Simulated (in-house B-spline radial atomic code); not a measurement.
**Rg²⁶⁺: binding energies from hole states**

Aim: binding energies of the shells of Rg²⁶⁺, from runs with electrons taken out, set against the orbital energies of the parent.

Program: in-house B-spline radial atomic code version 1. Level of theory: Dirac-Hartree-Fock, average of configuration, Fermi nucleus, basis-set limit. These are calculated values, not measurements, unless marked.

## 1. Starting point

| Property | Result |
| --- | --- |
| element | roentgenium (Z = 111) |
| charge | +26 |
| electrons | 85 |
| configuration | [Xe] 4f14 5d10 5f5 6s2 |
| Hamiltonian | Dirac-Coulomb |
| nucleus | Fermi, rms radius 6.052 fm |

The outer shells:

[Xe] 4f14 5d10 5f5 6s2
```
[Xe] core
4f [↑↓][↑↓][↑↓][↑↓][↑↓][↑↓][↑↓]
5d [↑↓][↑↓][↑↓][↑↓][↑↓]
5f [↑ ][↑ ][↑ ][↑ ][↑ ][  ][  ]
6s [↑↓]
```

The boxes draw the filling by Hund's rule, which heavy ions in jj coupling don't follow; these runs average over all states of the configuration.

The configuration is taken from the isoelectronic series, and need not be the lowest at this charge.

The run's settings:

```ini
Z = 111
electrons = 85.0
configuration = [Xe] 4f14 5d10 5f5 6s2
hamiltonian = dirac
method = hf
spin_polarised = False
nucleus = fermi
rms_radius = 6.0522139476378785
mass_number = 282
atomic_mass = 282.169343
speed_of_light = 137.035999084
```

From the earlier run of the reference: total energy -45909.308985 hartree. Levels, eight at most:

| orbital | occupation | energy (eV) | <r> (bohr) |
| --- | --- | --- | --- |
| 5s1/2 | 2 | -1423.96 | 0.4568 |
| 5p1/2 | 2 | -1309.95 | 0.4640 |
| 5p3/2 | 4 | -1095.35 | 0.5362 |
| 5d3/2 | 4 | -923.09 | 0.5567 |
| 5d5/2 | 6 | -890.20 | 0.5770 |
| 6s1/2 | 2 | -690.88 | 0.8229 |
| 5f5/2 | 2.14286 | -689.45 | 0.6169 |
| 5f7/2 | 2.85714 | -681.78 | 0.6263 |

## 2. The 5s hole

The settings differ from step 1 so:

```diff
@@ -1,4 +1,4 @@
 Z = 111
-electrons = 85.0
-configuration = [Xe] 4f14 5d10 5f5 6s2
+electrons = 84.0
+configuration = 1s2 2s2 2p6 3s2 3p6 3d10 4s2 4p6 4d10 4f14 5s1 5p6 5d10 5f5 6s2
 hamiltonian = dirac
```

Results of the run (chosen fields of its result record, rounded):

```text
{
  "status": "converged",
  "scf [iteration, energy, orbital gradient]": [
    [1, -45777.6899196, 4.11],
    [2, -45848.1819069, 1.32],
    [3, -45856.2377108, 0.41],
    [4, -45857.006069, 0.144],
    [5, -45857.0800438, 0.0426],
    [6, -45857.0916041, 0.00345],
    [7, -45857.0916418, 9.51e-05],
    [8, -45857.0916418, 2.68e-06],
    [9, -45857.0916418, 2.39e-07]
  ],
  "energy [hartree]": {"total": -45857.0916418, "kinetic": 64802.0730368, "nuclear": -124115.868558, "coulomb": 14085.2812264, "exact_exchange": -628.577347513},
  "breit [hartree]": {"gaunt": 85.35925, "retardation": -8.653089, "frequency_dependence": -2.45238},
  "qed [hartree]": {"uehling": -28.93246, "wichmann_kroll": 1.81907},
  "recoil [hartree]": 0.04379035,
  "orbitals [hartree, bohr; first row names the columns]": [
    ["name", "occ", "eps", "<r>"],
    ["1s1/2", 2.0, -6927.8735, 0.0099943],
    ["2s1/2", 2.0, -1431.2828, 0.040982],
    ["2p1/2", 2.0, -1392.2671, 0.031926],
    ["2p3/2", 4.0, -1013.5283, 0.045099],
    ["3s1/2", 2.0, -406.05972, 0.10844],
    ["3p1/2", 2.0, -387.45926, 0.10041],
    ["3p3/2", 4.0, -295.39358, 0.12376],
    ["3d3/2", 4.0, -266.76537, 0.10567],
    ["3d5/2", 6.0, -250.93424, 0.11205],
    ["4s1/2", 2.0, -136.02959, 0.23261],
    ["4p1/2", 2.0, -127.0126, 0.22809],
    ["4p3/2", 4.0, -100.46952, 0.26939],
    ["4d3/2", 4.0, -86.471538, 0.26081],
    ["4d5/2", 6.0, -82.101678, 0.27192],
    ["4f5/2", 6.0, -63.756753, 0.25132],
    ["4f7/2", 8.0, -62.486754, 0.25647],
    ["5s1/2", 1.0, -54.067251, 0.45678],
    ["5p1/2", 2.0, -49.645055, 0.46221],
    ["5p3/2", 4.0, -41.689557, 0.5338],
    ["5d3/2", 4.0, -35.424597, 0.55251],
    ["5d5/2", 6.0, -34.193047, 0.57237],
    ["5f5/2", 2.1429, -26.797425, 0.60811],
    ["5f7/2", 2.8571, -26.504247, 0.61722],
    ["6s1/2", 2.0, -26.566757, 0.81277]
  ],
  "sum_r [bohr^k]": {"-1": 1118.97, "1": 24.44014, "2": 11.89242},
  "energy_minus_base [hartree]": 52.2173435
}
```

It took 1.6 s on 1 thread, shared host.

energy_minus_base is the energy less that of the reference run.

## 3. The 5p1/2 hole

In configurations, a minus sign after the shell means j = l − 1/2 and a plus sign j = l + 1/2; the count of electrons follows.

The settings differ from step 2 so:

```diff
@@ -2,3 +2,3 @@
 electrons = 84.0
-configuration = 1s2 2s2 2p6 3s2 3p6 3d10 4s2 4p6 4d10 4f14 5s1 5p6 5d10 5f5 6s2
+configuration = 1s2 2s2 2p6 3s2 3p6 3d10 4s2 4p6 4d10 4f14 5s2 5p-1 5p+4 5d10 5f5 6s2
 hamiltonian = dirac
```

From the record:

```text
{
  "status": "converged",
  "scf [iteration, energy, orbital gradient]": [
    [1, -45782.1217923, 3.91],
    [2, -45852.3546792, 1.09],
    [3, -45860.4269666, 0.32],
    [4, -45861.1950019, 0.101],
    [5, -45861.2687266, 0.0408],
    [6, -45861.2802967, 0.00368],
    [7, -45861.2803362, 7.82e-05],
    [8, -45861.2803362, 2.68e-06],
    [9, -45861.2803362, 2.46e-07]
  ],
  "energy [hartree]": {"total": -45861.2803362, "kinetic": 64808.1202081, "nuclear": -124126.501833, "coulomb": 14086.045425, "exact_exchange": -628.944136648},
  "breit [hartree]": {"gaunt": 85.31141, "retardation": -8.651535, "frequency_dependence": -2.45611},
  "qed [hartree]": {"uehling": -28.96357, "wichmann_kroll": 1.820581},
  "recoil [hartree]": 0.04394602,
  "orbitals [hartree, bohr; first row names the columns]": [
    ["name", "occ", "eps", "<r>"],
    ["1s1/2", 2.0, -6927.9654, 0.0099942],
    ["2s1/2", 2.0, -1431.3237, 0.040981],
    ["2p1/2", 2.0, -1392.2475, 0.031927],
    ["2p3/2", 4.0, -1013.5426, 0.045099],
    ["3s1/2", 2.0, -406.08183, 0.10843],
    ["3p1/2", 2.0, -387.41491, 0.10042],
    ["3p3/2", 4.0, -295.38889, 0.12376],
    ["3d3/2", 4.0, -266.7465, 0.10567],
    ["3d5/2", 6.0, -250.92543, 0.11205],
    ["4s1/2", 2.0, -136.06437, 0.23238],
    ["4p1/2", 2.0, -126.94178, 0.22834],
    ["4p3/2", 4.0, -100.47076, 0.26947],
    ["4d3/2", 4.0, -86.43594, 0.26073],
    ["4d5/2", 6.0, -82.094429, 0.27197],
    ["4f5/2", 6.0, -63.729317, 0.25128],
    ["4f7/2", 8.0, -62.473231, 0.25651],
    ["5s1/2", 2.0, -53.834473, 0.45521],
    ["5p1/2", 1.0, -49.856527, 0.46174],
    ["5p3/2", 4.0, -41.776519, 0.53323],
    ["5d3/2", 4.0, -35.322627, 0.5534],
    ["5d5/2", 6.0, -34.215737, 0.57209],
    ["5f5/2", 2.1429, -26.761143, 0.60881],
    ["5f7/2", 2.8571, -26.510193, 0.61708],
    ["6s1/2", 2.0, -26.587487, 0.81385]
  ],
  "sum_r [bohr^k]": {"-1": 1119.067, "1": 24.43434, "2": 11.88516},
  "energy_minus_base [hartree]": 48.0286492
}
```

It took 1.8 s on 1 thread, shared host.

## 4. The 5p3/2 hole

The settings differ from step 3 so:

```diff
@@ -2,3 +2,3 @@
 electrons = 84.0
-configuration = 1s2 2s2 2p6 3s2 3p6 3d10 4s2 4p6 4d10 4f14 5s2 5p-1 5p+4 5d10 5f5 6s2
+configuration = 1s2 2s2 2p6 3s2 3p6 3d10 4s2 4p6 4d10 4f14 5s2 5p-2 5p+3 5d10 5f5 6s2
 hamiltonian = dirac
```

From the record:

```text
{
  "status": "converged",
  "scf [iteration, energy, orbital gradient]": [
    [1, -45790.4278885, 4.09],
    [2, -45860.1702661, 1.21],
    [3, -45868.2814945, 0.333],
    [4, -45869.0469304, 0.0992],
    [5, -45869.1195665, 0.0432],
    [6, -45869.1311486, 0.00352],
    [7, -45869.1311854, 6.3e-05],
    [8, -45869.1311854, 2.64e-06],
    [9, -45869.1311854, 2.15e-07]
  ],
  "energy [hartree]": {"total": -45869.1311854, "kinetic": 64843.5908076, "nuclear": -124183.774078, "coulomb": 14100.3786279, "exact_exchange": -629.32654265},
  "breit [hartree]": {"gaunt": 85.38602, "retardation": -8.652212, "frequency_dependence": -2.4398},
  "qed [hartree]": {"uehling": -28.97679, "wichmann_kroll": 1.821556},
  "recoil [hartree]": 0.04381088,
  "orbitals [hartree, bohr; first row names the columns]": [
    ["name", "occ", "eps", "<r>"],
    ["1s1/2", 2.0, -6927.5775, 0.0099943],
    ["2s1/2", 2.0, -1431.0654, 0.040982],
    ["2p1/2", 2.0, -1392.0247, 0.031926],
    ["2p3/2", 4.0, -1013.2817, 0.0451],
    ["3s1/2", 2.0, -405.85908, 0.10843],
    ["3p1/2", 2.0, -387.23692, 0.10041],
    ["3p3/2", 4.0, -295.16036, 0.12378],
    ["3d3/2", 4.0, -266.54086, 0.10567],
    ["3d5/2", 6.0, -250.70623, 0.11206],
    ["4s1/2", 2.0, -135.8656, 0.23245],
    ["4p1/2", 2.0, -126.81825, 0.22813],
    ["4p3/2", 4.0, -100.26671, 0.2699],
    ["4d3/2", 4.0, -86.281978, 0.26095],
    ["4d5/2", 6.0, -81.908068, 0.27208],
    ["4f5/2", 6.0, -63.560531, 0.25148],
    ["4f7/2", 8.0, -62.287657, 0.25663],
    ["5s1/2", 2.0, -53.765282, 0.45511],
    ["5p1/2", 2.0, -49.661391, 0.46235],
    ["5p3/2", 3.0, -41.719718, 0.53338],
    ["5d3/2", 4.0, -35.359147, 0.55311],
    ["5d5/2", 6.0, -34.06327, 0.57336],
    ["5f5/2", 2.1429, -26.734214, 0.60946],
    ["5f7/2", 2.8571, -26.419731, 0.61887],
    ["6s1/2", 2.0, -26.553069, 0.81508]
  ],
  "sum_r [bohr^k]": {"-1": 1119.583, "1": 24.38505, "2": 11.83341},
  "energy_minus_base [hartree]": 40.1777999
}
```

It took 1.8 s on 1 thread, shared host.

## 5. The 5d3/2 hole

The settings differ from step 4 so:

```diff
@@ -2,3 +2,3 @@
 electrons = 84.0
-configuration = 1s2 2s2 2p6 3s2 3p6 3d10 4s2 4p6 4d10 4f14 5s2 5p-2 5p+3 5d10 5f5 6s2
+configuration = 1s2 2s2 2p6 3s2 3p6 3d10 4s2 4p6 4d10 4f14 5s2 5p6 5d-3 5d+6 5f5 6s2
 hamiltonian = dirac
```

From the record:

```text
{
  "status": "converged",
  "scf [iteration, energy, orbital gradient]": [
    [1, -45797.2411316, 4.09],
    [2, -45866.6366813, 1.2],
    [3, -45874.6182753, 0.331],
    [4, -45875.3739376, 0.0992],
    [5, -45875.4459076, 0.043],
    [6, -45875.4573376, 0.00353],
    [7, -45875.4573734, 6.51e-05],
    [8, -45875.4573734, 2.52e-06],
    [9, -45875.4573734, 2.4e-07]
  ],
  "energy [hartree]": {"total": -45875.4573734, "kinetic": 64850.732388, "nuclear": -124199.852614, "coulomb": 14103.698526, "exact_exchange": -630.035673084},
  "breit [hartree]": {"gaunt": 85.4142, "retardation": -8.659997, "frequency_dependence": -2.450673},
  "qed [hartree]": {"uehling": -28.97669, "wichmann_kroll": 1.821577},
  "recoil [hartree]": 0.04381744,
  "orbitals [hartree, bohr; first row names the columns]": [
    ["name", "occ", "eps", "<r>"],
    ["1s1/2", 2.0, -6927.457, 0.0099943],
    ["2s1/2", 2.0, -1431.0199, 0.040982],
    ["2p1/2", 2.0, -1391.9431, 0.031927],
    ["2p3/2", 4.0, -1013.255, 0.0451],
    ["3s1/2", 2.0, -405.82983, 0.10843],
    ["3p1/2", 2.0, -387.19295, 0.10041],
    ["3p3/2", 4.0, -295.13803, 0.12377],
    ["3d3/2", 4.0, -266.4849, 0.10568],
    ["3d5/2", 6.0, -250.67773, 0.11206],
    ["4s1/2", 2.0, -135.84103, 0.23243],
    ["4p1/2", 2.0, -126.75704, 0.22816],
    ["4p3/2", 4.0, -100.25627, 0.2696],
    ["4d3/2", 4.0, -86.204333, 0.26131],
    ["4d5/2", 6.0, -81.878669, 0.2721],
    ["4f5/2", 6.0, -63.505466, 0.25147],
    ["4f7/2", 8.0, -62.251053, 0.25667],
    ["5s1/2", 2.0, -53.827917, 0.45543],
    ["5p1/2", 2.0, -49.538338, 0.46221],
    ["5p3/2", 4.0, -41.688348, 0.53379],
    ["5d3/2", 3.0, -35.340994, 0.55297],
    ["5d5/2", 6.0, -34.129399, 0.5731],
    ["5f5/2", 2.1429, -26.631793, 0.61056],
    ["5f7/2", 2.8571, -26.43328, 0.61884],
    ["6s1/2", 2.0, -26.551012, 0.81499]
  ],
  "sum_r [bohr^k]": {"-1": 1119.728, "1": 24.36794, "2": 11.81033},
  "energy_minus_base [hartree]": 33.8516119
}
```

Wall time 1.3 s (1 thread, shared host).

## 6. The 5d5/2 hole

The settings differ from step 5 so:

```diff
@@ -2,3 +2,3 @@
 electrons = 84.0
-configuration = 1s2 2s2 2p6 3s2 3p6 3d10 4s2 4p6 4d10 4f14 5s2 5p6 5d-3 5d+6 5f5 6s2
+configuration = 1s2 2s2 2p6 3s2 3p6 3d10 4s2 4p6 4d10 4f14 5s2 5p6 5d-4 5d+5 5f5 6s2
 hamiltonian = dirac
```

From the record:

```text
{
  "status": "converged",
  "scf [iteration, energy, orbital gradient]": [
    [1, -45798.3937212, 4.08],
    [2, -45867.7962321, 1.18],
    [3, -45875.8166246, 0.326],
    [4, -45876.574398, 0.104],
    [5, -45876.646311, 0.0423],
    [6, -45876.6577907, 0.00352],
    [7, -45876.6578264, 6.31e-05],
    [8, -45876.6578265, 2.5e-06],
    [9, -45876.6578265, 2.25e-07]
  ],
  "energy [hartree]": {"total": -45876.6578265, "kinetic": 64854.3455856, "nuclear": -124207.878226, "coulomb": 14106.9933414, "exact_exchange": -630.118527707},
  "breit [hartree]": {"gaunt": 85.42913, "retardation": -8.659959, "frequency_dependence": -2.449713},
  "qed [hartree]": {"uehling": -28.97644, "wichmann_kroll": 1.821562},
  "recoil [hartree]": 0.04381726,
  "orbitals [hartree, bohr; first row names the columns]": [
    ["name", "occ", "eps", "<r>"],
    ["1s1/2", 2.0, -6927.3826, 0.0099943],
    ["2s1/2", 2.0, -1430.9559, 0.040982],
    ["2p1/2", 2.0, -1391.8935, 0.031927],
    ["2p3/2", 4.0, -1013.1794, 0.0451],
    ["3s1/2", 2.0, -405.78205, 0.10843],
    ["3p1/2", 2.0, -387.15134, 0.10041],
    ["3p3/2", 4.0, -295.08792, 0.12377],
    ["3d3/2", 4.0, -266.46109, 0.10567],
    ["3d5/2", 6.0, -250.6162, 0.11207],
    ["4s1/2", 2.0, -135.79879, 0.23243],
    ["4p1/2", 2.0, -126.73903, 0.22813],
    ["4p3/2", 4.0, -100.20968, 0.26962],
    ["4d3/2", 4.0, -86.203296, 0.26098],
    ["4d5/2", 6.0, -81.814656, 0.27248],
    ["4f5/2", 6.0, -63.479318, 0.25152],
    ["4f7/2", 8.0, -62.202195, 0.25667],
    ["5s1/2", 2.0, -53.804767, 0.45549],
    ["5p1/2", 2.0, -49.637317, 0.46264],
    ["5p3/2", 4.0, -41.601315, 0.53391],
    ["5d3/2", 4.0, -35.337624, 0.55342],
    ["5d5/2", 5.0, -34.100216, 0.57301],
    ["5f5/2", 2.1429, -26.702378, 0.6101],
    ["5f7/2", 2.8571, -26.351732, 0.6197],
    ["6s1/2", 2.0, -26.540656, 0.81527]
  ],
  "sum_r [bohr^k]": {"-1": 1119.8, "1": 24.35399, "2": 11.7929},
  "energy_minus_base [hartree]": 32.6511589
}
```

It took 1.9 s on 1 thread, shared host.

## 7. The 5f hole

The settings differ from step 6 so:

```diff
@@ -2,3 +2,3 @@
 electrons = 84.0
-configuration = 1s2 2s2 2p6 3s2 3p6 3d10 4s2 4p6 4d10 4f14 5s2 5p6 5d-4 5d+5 5f5 6s2
+configuration = 1s2 2s2 2p6 3s2 3p6 3d10 4s2 4p6 4d10 4f14 5s2 5p6 5d10 5f4 6s2
 hamiltonian = dirac
```

From the record:

```text
{
  "status": "converged",
  "scf [iteration, energy, orbital gradient]": [
    [1, -45806.4005597, 4.07],
    [2, -45875.7099066, 1.07],
    [3, -45883.3661936, 0.32],
    [4, -45884.1020414, 0.1],
    [5, -45884.1733577, 0.0407],
    [6, -45884.184435, 0.00345],
    [7, -45884.1844737, 7.43e-05],
    [8, -45884.1844738, 2.54e-06],
    [9, -45884.1844738, 1.94e-07]
  ],
  "energy [hartree]": {"total": -45884.1844738, "kinetic": 64862.0221125, "nuclear": -124229.615412, "coulomb": 14115.126299, "exact_exchange": -631.71747331},
  "breit [hartree]": {"gaunt": 85.45393, "retardation": -8.664637, "frequency_dependence": -2.450415},
  "qed [hartree]": {"uehling": -28.97588, "wichmann_kroll": 1.821528},
  "recoil [hartree]": 0.04382131,
  "orbitals [hartree, bohr; first row names the columns]": [
    ["name", "occ", "eps", "<r>"],
    ["1s1/2", 2.0, -6927.182, 0.0099943],
    ["2s1/2", 2.0, -1430.7817, 0.040983],
    ["2p1/2", 2.0, -1391.7029, 0.031928],
    ["2p3/2", 4.0, -1013.0187, 0.045102],
    ["3s1/2", 2.0, -405.6882, 0.10844],
    ["3p1/2", 2.0, -387.04746, 0.10042],
    ["3p3/2", 4.0, -295.00042, 0.12378],
    ["3d3/2", 4.0, -266.35227, 0.10568],
    ["3d5/2", 6.0, -250.52745, 0.11206],
    ["4s1/2", 2.0, -135.72835, 0.23243],
    ["4p1/2", 2.0, -126.66033, 0.22814],
    ["4p3/2", 4.0, -100.14034, 0.26963],
    ["4d3/2", 4.0, -86.12224, 0.26099],
    ["4d5/2", 6.0, -81.759208, 0.27213],
    ["4f5/2", 6.0, -63.396968, 0.25155],
    ["4f7/2", 8.0, -62.129034, 0.25672],
    ["5s1/2", 2.0, -53.776031, 0.45575],
    ["5p1/2", 2.0, -49.574701, 0.4628],
    ["5p3/2", 4.0, -41.627849, 0.53414],
    ["5d3/2", 4.0, -35.262649, 0.55377],
    ["5d5/2", 6.0, -34.038141, 0.5737],
    ["5f5/2", 1.7143, -26.660434, 0.61075],
    ["5f7/2", 2.2857, -26.371903, 0.61987],
    ["6s1/2", 2.0, -26.524689, 0.81557]
  ],
  "sum_r [bohr^k]": {"-1": 1119.996, "1": 24.31955, "2": 11.74206},
  "energy_minus_base [hartree]": 25.1245116
}
```

Run time: 1.3 s. Hardware: 1 thread, shared host.

## 8. The 6s hole

The settings differ from step 7 so:

```diff
@@ -2,3 +2,3 @@
 electrons = 84.0
-configuration = 1s2 2s2 2p6 3s2 3p6 3d10 4s2 4p6 4d10 4f14 5s2 5p6 5d10 5f4 6s2
+configuration = 1s2 2s2 2p6 3s2 3p6 3d10 4s2 4p6 4d10 4f14 5s2 5p6 5d10 5f5 6s1
 hamiltonian = dirac
```

From the record:

```text
{
  "status": "converged",
  "scf [iteration, energy, orbital gradient]": [
    [1, -45805.9267689, 4.48],
    [2, -45874.9447971, 1.16],
    [3, -45883.0925187, 0.357],
    [4, -45883.8555442, 0.123],
    [5, -45883.9269576, 0.0406],
    [6, -45883.9385656, 0.0036],
    [7, -45883.9386058, 5.07e-05],
    [8, -45883.9386058, 2.33e-06],
    [9, -45883.9386058, 5.52e-08]
  ],
  "energy [hartree]": {"total": -45883.9386058, "kinetic": 64848.4602326, "nuclear": -124239.087389, "coulomb": 14138.3423497, "exact_exchange": -631.653798726},
  "breit [hartree]": {"gaunt": 85.4204, "retardation": -8.660893, "frequency_dependence": -2.450914},
  "qed [hartree]": {"uehling": -28.95903, "wichmann_kroll": 1.82057},
  "recoil [hartree]": 0.04380517,
  "orbitals [hartree, bohr; first row names the columns]": [
    ["name", "occ", "eps", "<r>"],
    ["1s1/2", 2.0, -6926.9659, 0.0099943],
    ["2s1/2", 2.0, -1430.4813, 0.040983],
    ["2p1/2", 2.0, -1391.4292, 0.031927],
    ["2p3/2", 4.0, -1012.7196, 0.045101],
    ["3s1/2", 2.0, -405.33314, 0.10844],
    ["3p1/2", 2.0, -386.70669, 0.10042],
    ["3p3/2", 4.0, -294.65768, 0.12378],
    ["3d3/2", 4.0, -266.01445, 0.10568],
    ["3d5/2", 6.0, -250.18786, 0.11207],
    ["4s1/2", 2.0, -135.39517, 0.2325],
    ["4p1/2", 2.0, -126.34028, 0.22817],
    ["4p3/2", 4.0, -99.830885, 0.26968],
    ["4d3/2", 4.0, -85.81512, 0.26107],
    ["4d5/2", 6.0, -81.45463, 0.27223],
    ["4f5/2", 6.0, -63.090942, 0.25166],
    ["4f7/2", 8.0, -61.824341, 0.25684],
    ["5s1/2", 2.0, -53.49962, 0.45704],
    ["5p1/2", 2.0, -49.331683, 0.46345],
    ["5p3/2", 4.0, -41.413293, 0.5347],
    ["5d3/2", 4.0, -35.080866, 0.55491],
    ["5d5/2", 6.0, -33.862207, 0.5749],
    ["5f5/2", 2.1429, -26.472186, 0.61324],
    ["5f7/2", 2.8571, -26.186089, 0.62245],
    ["6s1/2", 1.0, -26.444398, 0.81723]
  ],
  "sum_r [bohr^k]": {"-1": 1120.081, "1": 24.15523, "2": 11.4794},
  "energy_minus_base [hartree]": 25.3703796
}
```

Run time: 1.6 s. Hardware: 1 thread, shared host.

## 9. What the holes cost

| hole | ΔSCF (eV) | −ε of the parent (eV) | −ε less ΔSCF (eV) |
| --- | --- | --- | --- |
| 5s | 1420.91 | 1423.96 | 3.05 |
| 5p1/2 | 1306.93 | 1309.95 | 3.02 |
| 5p3/2 | 1093.29 | 1095.35 | 2.06 |
| 5d3/2 | 921.15 | 923.09 | 1.94 |
| 5d5/2 | 888.48 | 890.20 | 1.72 |
| 5f | 683.67 | - | - |
| 6s | 690.36 | 690.88 | 0.52 |

What this shows: Every ΔSCF value lies below −ε, since the other electrons relax into the hole: by 3.1 eV for 5s and 0.52 eV for 6s. A dash stands where an open shell is averaged over j, so that no single parent level belongs to the hole. Values are for the free ion, measured from the vacuum level.
